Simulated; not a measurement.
# C3H4F4O (2,2,3,3-tetrafluoro-1-propanol) at B3LYP/6-31G(d) (Cartesian functions)

Aim: the energy change on altering one bond length of C3H4F4O (2,2,3,3-tetrafluoro-1-propanol) at B3LYP/6-31G* (Cartesian functions), from 2 runs. 

Program for the calculation: unnamed code.

57 further runs of the same task are left out: 1 that didn't finish, 56 set aside as unsound or not needed. Runs told in other sessions of the task aren't counted.

## 1. Starting point

The species is C3H4F4O (12 atoms), meant as a singlet with charge 0. SMILES: `OCC(F)(F)C(F)F`. Geometry: relaxed at PBE0-D4/def2-TZVP. This is one conformer, not always the lowest.

Bond lengths: O1–C2 1.401 Å, C2–C3 1.515 Å, C3–F4 1.348 Å, C3–F5 1.362 Å, C3–C6 1.530 Å, C6–F7 1.351 Å, C6–F8 1.345 Å, O1–H9 0.962 Å, C2–H10 1.097 Å, C2–H11 1.090 Å, C6–H12 1.093 Å. Some angles: O1–C2–C3 111.4°, C2–C3–F4 109.5°, C2–C3–F5 109.0°, C2–C3–C6 113.9°, F4–C3–F5 107.7°, F4–C3–C6 109.5°, F5–C3–C6 107.0°, C3–C6–F7 108.8°, C3–C6–F8 109.8°, F7–C6–F8 108.4°.

## 2. A single-point energy at B3LYP/6-31G(d) (Cartesian functions)

run.yaml reads:

```yaml
crystal:
  periodic: [false, false, false]
  atoms:
    - {symbol: O, position_ang: [0.219400, 1.742740, -0.684260]}
    - {symbol: C, position_ang: [0.950080, 0.567630, -0.464620]}
    - {symbol: C, position_ang: [0.229850, -0.361420, 0.491610]}
    - {symbol: F, position_ang: [0.994010, -1.447260, 0.725190]}
    - {symbol: F, position_ang: [0.046940, 0.280610, 1.679320]}
    - {symbol: C, position_ang: [-1.151250, -0.804240, 0.004940]}
    - {symbol: F, position_ang: [-1.008330, -1.466360, -1.163620]}
    - {symbol: F, position_ang: [-1.702680, -1.640700, 0.901800]}
    - {symbol: H, position_ang: [0.219230, 2.257150, 0.128140]}
    - {symbol: H, position_ang: [1.946670, 0.753620, -0.046450]}
    - {symbol: H, position_ang: [1.066080, 0.063840, -1.424720]}
    - {symbol: H, position_ang: [-1.810000, 0.054390, -0.147350]}
basis:
  gaussian:
    orbitals: "6-31G*"
hamiltonian:
  xc: {name: B3LYP}
accuracy: high
output:
  orbitals: {seedname: orbitals}
```

Launch:

```bash
dft run run.yaml --threads 1 --pin off --max-ram 3480MiB --events-out events.jsonl --progress --plain --runs-dir runs
```

The log of the run:

```text
Warning: RAYON_NUM_THREADS=1 ignored (pool sized by the plan → 1); use --threads N
Functional definition: B3LYP
  name "B3LYP"
  parameter a0 = 0.2
  parameter ax = 0.72
  parameter ac = 0.81
  exchange = (1 - a0 - ax)*slater_x + ax*b88_x + a0*exact_x
  correlation = (1 - ac)*vwn_rpa_c + ac*lyp_c
2935 factors; integrals over basis functions are off by at most 3.2e-9 eV
mean field evaluation 1: about -16084.7591 eV, gradient 5.5e1 eV
mean field evaluation 2: about -16080.8977 eV, gradient 7.4e1 eV
mean field evaluation 4: about -16089.6034 eV, gradient 2.2e0 eV
mean field evaluation 8: about -16089.7653 eV, gradient 2.0e-1 eV
mean field evaluation 16: about -16089.7654 eV, gradient 2.2e-5 eV
mean field -16089.76541349 eV, -591.2879729112 hartree, gradient 2.5e-8 eV, S^2 0.000000; 0 other end points of the search recorded, 0 dependent functions left out
reference -16089.76544435 eV, -591.2879740451 hartree; 33, 33 occupied and 95, 95 virtual orbitals, 2935 factors
Total energy: -16089.76544435 eV, -591.2879740451 hartree
```

It took 20 s on 1 thread of Arm Neoverse V1, shared host; peak memory 0.59 GiB.

## 3. The distorted shape

run.yaml reads:

```yaml
crystal:
  periodic: [false, false, false]
  atoms:
    - symbol: O
      position_ang: [0.579514, 2.207263, -1.162373]
    - symbol: C
      position_ang: [1.310194, 1.032153, -0.942733]
    - symbol: C
      position_ang: [0.229850, -0.361420, 0.491610]
    - symbol: F
      position_ang: [0.994010, -1.447260, 0.725190]
    - symbol: F
      position_ang: [0.046940, 0.280610, 1.679320]
    - symbol: C
      position_ang: [-1.151250, -0.804240, 0.004940]
    - symbol: F
      position_ang: [-1.008330, -1.466360, -1.163620]
    - symbol: F
      position_ang: [-1.702680, -1.640700, 0.901800]
    - symbol: H
      position_ang: [0.579344, 2.721673, -0.349973]
    - symbol: H
      position_ang: [2.306784, 1.218143, -0.524563]
    - symbol: H
      position_ang: [1.426194, 0.528363, -1.902833]
    - symbol: H
      position_ang: [-1.810000, 0.054390, -0.147350]
basis:
  gaussian:
    orbitals: "6-31G*"
hamiltonian:
  xc: {name: B3LYP}
accuracy: high
output: {orbitals: {seedname: orbitals}}
```

Launch:

```bash
dft run run.yaml --threads 1 --pin off --max-ram 3480MiB --events-out events.jsonl --progress --plain --runs-dir runs
```

The log of the run (excerpt; [...] marks lines left out):

```text
Warning: RAYON_NUM_THREADS=1 ignored (pool sized by the plan → 1); use --threads N
[... 7 set-up lines as earlier in the session ...]
2895 factors; integrals over basis functions are off by at most 7.3e-9 eV
mean field evaluation 1: about -16081.6047 eV, gradient 5.8e1 eV
mean field evaluation 2: about -16068.2532 eV, gradient 1.0e2 eV
mean field evaluation 4: about -16087.2088 eV, gradient 4.2e0 eV
mean field evaluation 8: about -16087.3837 eV, gradient 8.0e-1 eV
mean field evaluation 16: about -16087.3854 eV, gradient 1.6e-4 eV
mean field -16087.38545002 eV, -591.2005108666 hartree, gradient 8.6e-8 eV, S^2 0.000000; 0 other end points of the search recorded, 0 dependent functions left out
reference -16087.38548262 eV, -591.2005120647 hartree; 33, 33 occupied and 95, 95 virtual orbitals, 2895 factors
Total energy: -16087.38548262 eV, -591.2005120647 hartree
```

Run time: 19 s. Hardware: 1 thread of Arm Neoverse V1, shared host; peak memory 0.57 GiB.

## 4. What came out

At B3LYP/6-31G* (Cartesian functions):

| quantity | value |
| --- | --- |
| first shape: total energy | -591.28797 Eh |
| first shape: HOMO energy | -8.02 eV |
| first shape: LUMO energy | 1.54 eV |
| first shape: HOMO–LUMO gap | 9.56 eV |
| distorted shape: total energy | -591.20051 Eh |
| distorted shape: HOMO energy | -6.77 eV |
| distorted shape: LUMO energy | -0.98 eV |
| distorted shape: HOMO–LUMO gap | 5.79 eV |
| energy change with the C2–C3 bond stretched from 1.515 to 2.273 Å | 2.380 eV |

In words: With the C2–C3 bond stretched from 1.515 to 2.273 Å the energy rises by 2.38 eV (55 kcal/mol). The first shape isn't relaxed at this level, so the change isn't measured from a minimum.
